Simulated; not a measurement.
# One shape, several levels: triplet CH3FSn

Wanted: a comparison of 4 runs (UHF/3-21G, UBLYP/def2-SVPD, UCAM-B3LYP/def2-SVPD, UCCSD/def2-SVPD) of triplet CH3FSn. 

The results are computed with an electronic-structure code.

41 further runs of the same task are left out: 41 set aside as unsound or not needed. Runs told in other sessions of the task aren't counted.

## (1) Starting point

CH3FSn: 6 atoms, total charge 0, spin state triplet. SMILES of the parent species: `[CH3][Sn][F]`. The coordinates come from a PBE0-D4/def2-TZVP relaxation. That shape belongs to the parent species and isn't relaxed for this state.

Bond lengths: C1–Sn2 2.175 Å, Sn2–F3 1.952 Å, C1–H4 1.094 Å, C1–H5 1.094 Å, C1–H6 1.092 Å. Angles: C1–Sn2–F3 92.9°, Sn2–C1–H4 108.9°, Sn2–C1–H5 108.8°, Sn2–C1–H6 113.1°, H4–C1–H5 107.3°, H4–C1–H6 109.3°, H5–C1–H6 109.2°.

## (2) A single-point energy at UHF/3-21G (run 1)

molecule.yaml reads:

```yaml
crystal:
  periodic: [false, false, false]
  atoms:
    - {symbol: C, position_ang: [-0.389800, 0.421200, -0.282900]}
    - {symbol: Sn, position_ang: [0.257100, -0.620500, 1.513600]}
    - {symbol: F, position_ang: [1.621600, -1.634100, 0.554100]}
    - {symbol: H, position_ang: [-0.684900, -0.317800, -1.033900]}
    - {symbol: H, position_ang: [0.458100, 0.979400, -0.691900]}
    - {symbol: H, position_ang: [-1.220000, 1.107700, -0.105200]}
basis:
  gaussian: {orbitals: 3-21G-spherical.json}
magnetization: {spin_polarized: true, initial_magnetization: 2}
hamiltonian: {xc: hf}
accuracy: high
output: {orbitals: {seedname: orbitals}}
```

The basis set 3-21G is read from a file made from the Basis Set Exchange's data (not shown).

Started as:

```console
$ dft run molecule.yaml --threads 1 --pin off --max-ram 2610MiB --events-out events.jsonl --progress --plain --runs-dir runs
```

What it wrote:

```text
Warning: RAYON_NUM_THREADS=1 ignored (pool sized by the plan → 1); use --threads N
Functional definition: HF
  name "HF"
  exchange = exact_x
  correlation = 0
1130 factors; integrals over basis functions are off by at most 1.2e-8 eV
mean field evaluation 1: about -166927.5819 eV, gradient 2.2e1 eV
mean field evaluation 2: about -166927.6113 eV, gradient 2.2e1 eV
mean field evaluation 4: about -166929.6719 eV, gradient 1.8e0 eV
mean field evaluation 8: about -166929.7497 eV, gradient 2.6e-1 eV
mean field evaluation 16: about -166929.7538 eV, gradient 8.7e-8 eV
mean field -166929.75376746 eV, -6134.5553019031 hartree, gradient 8.7e-8 eV, S^2 2.011475; 0 other end points of the search recorded, 0 dependent functions left out
reference -166929.75376746 eV, -6134.5553019031 hartree; 35, 33 occupied and 20, 22 virtual orbitals, 1130 factors
Total energy: -166929.75376746 eV, -6134.5553019031 hartree
```

Run time: 1.5 s. Hardware: 1 thread of Arm Neoverse V2, shared host; peak memory 0.19 GiB.

## (3) A single-point energy at UBLYP/def2-SVPD (core potential) (run 2)

job.yaml reads:

```yaml
crystal:
  periodic: [false, false, false]
  atoms:
    - symbol: C
      position_ang: [-0.389800, 0.421200, -0.282900]
    - symbol: Sn
      position_ang: [0.257100, -0.620500, 1.513600]
    - symbol: F
      position_ang: [1.621600, -1.634100, 0.554100]
    - symbol: H
      position_ang: [-0.684900, -0.317800, -1.033900]
    - symbol: H
      position_ang: [0.458100, 0.979400, -0.691900]
    - symbol: H
      position_ang: [-1.220000, 1.107700, -0.105200]
basis:
  gaussian: {orbitals: def2-SVPD}
magnetization: {spin_polarized: true, initial_magnetization: 2}
hamiltonian: {xc: {name: BLYP}}
accuracy: high
output: {orbitals: {seedname: orbitals}}
```

Started as:

```console
$ dft run job.yaml --threads 1 --pin off --max-ram 2610MiB --events-out events.jsonl --progress --plain --runs-dir runs
```

What it wrote:

```text
Warning: RAYON_NUM_THREADS=1 ignored (pool sized by the plan → 1); use --threads N
Functional definition: BLYP
  name "BLYP"
  parameter beta = 0.0042
  parameter a = 0.04918
  parameter b = 0.132
  parameter c = 0.2533
  parameter d = 0.349
  exchange = b88_x(beta = beta)
  correlation = lyp_c(a = a, b = b, c = c, d = d)
2143 factors; integrals over basis functions are off by at most 3.3e-9 eV
mean field evaluation 1: about -9616.8454 eV, gradient 4.9e1 eV
mean field evaluation 2: about -9526.8130 eV, gradient 1.5e2 eV
mean field evaluation 4: about -9626.9504 eV, gradient 1.5e1 eV
mean field evaluation 8: about -9628.0019 eV, gradient 2.4e-1 eV
mean field evaluation 16: about -9628.0023 eV, gradient 9.1e-5 eV
mean field -9628.00226131 eV, -353.8225570087 hartree, gradient 1.1e-8 eV, S^2 2.002363; 0 other end points of the search recorded, 0 dependent functions left out
reference -9628.00230901 eV, -353.8225587618 hartree; 21, 19 occupied and 78, 80 virtual orbitals, 2143 factors
Total energy: -9628.00230901 eV, -353.8225587618 hartree
```

It took 9.9 s on 1 thread of Arm Neoverse V2, shared host; peak memory 0.33 GiB.

Run 3 isn't shown in full; the table further down has it.

## (4) The energy at UCCSD/def2-SVPD (core potential) (run 4)

run.yaml reads:

```yaml
crystal:
  periodic: [false, false, false]
  atoms:
    - symbol: C
      position_ang: [-0.389800, 0.421200, -0.282900]
    - symbol: Sn
      position_ang: [0.257100, -0.620500, 1.513600]
    - symbol: F
      position_ang: [1.621600, -1.634100, 0.554100]
    - symbol: H
      position_ang: [-0.684900, -0.317800, -1.033900]
    - symbol: H
      position_ang: [0.458100, 0.979400, -0.691900]
    - symbol: H
      position_ang: [-1.220000, 1.107700, -0.105200]
basis:
  gaussian:
    orbitals: def2-SVPD
magnetization:
  spin_polarized: true
  initial_magnetization: 2
correlation:
  method: ccsd
  frozen_orbitals: {C: 1, F: 1, H: 0, Sn: 4}
accuracy: high
scf:
  omitted_lower_state_checks: [cluster_reference, increment]
```

Started as:

```console
$ dft run run.yaml --threads 1 --pin off --max-ram 2610MiB --events-out events.jsonl --progress --plain --runs-dir runs
```

What it wrote:

```text
Warning: RAYON_NUM_THREADS=1 ignored (pool sized by the plan → 1); use --threads N
[... 12 lines left out ...]
6 core orbitals not correlated: weight in the atoms' cores, before any rotation towards them, 1.000 or more for the frozen orbitals, at most 0.000 for the correlated occupied ones
[... 28 lines left out ...]
Total energy: -9598.37090934 eV, -352.7336249088 hartree
Checks for a lower state left out: cluster_reference, increment
```

It took 90 s on 1 thread of Arm Neoverse V2, shared host; peak memory 1.6 GiB.

## (5) The series

| run | level | core potential | frozen core orbitals | energy (Eh) | HOMO energy (eV) | ⟨S²⟩ | wall time |
| --- | --- | --- | --- | --- | --- | --- | --- |
| 1 | UHF/3-21G | none | – | -6134.555302 | -6.75 | 2.011 | 1.5 s |
| 2 | UBLYP/def2-SVPD (core potential) | def2-SVPD | – | -353.822559 | -3.44 | 2.002 | 9.9 s |
| 3 | UCAM-B3LYP/def2-SVPD (core potential) | def2-SVPD | – | -353.838239 | -5.81 | 2.008 | 15 s |
| 4 | UCCSD/def2-SVPD (core potential) | def2-SVPD | 6 | -352.733625 | – | 2.025 | 90 s |

## (6) Summary of results

| quantity | value |
| --- | --- |
| run 4: total energy | -352.73362 Eh |
| run 4: correlation energy (6 core orbitals frozen) | -462.7 mEh |
| run 4: ⟨S²⟩ of the reference determinant | 2.025 |
| run 4: T1 diagnostic | 0.016 |

Totals of different functionals can't be ranked against each other. Some runs of one species differ in core potentials or relativity; totals across that change don't compare. In run 1 relativity is left out where basis or elements ask for it. All runs together took 1.9 min, the longest 90 s.
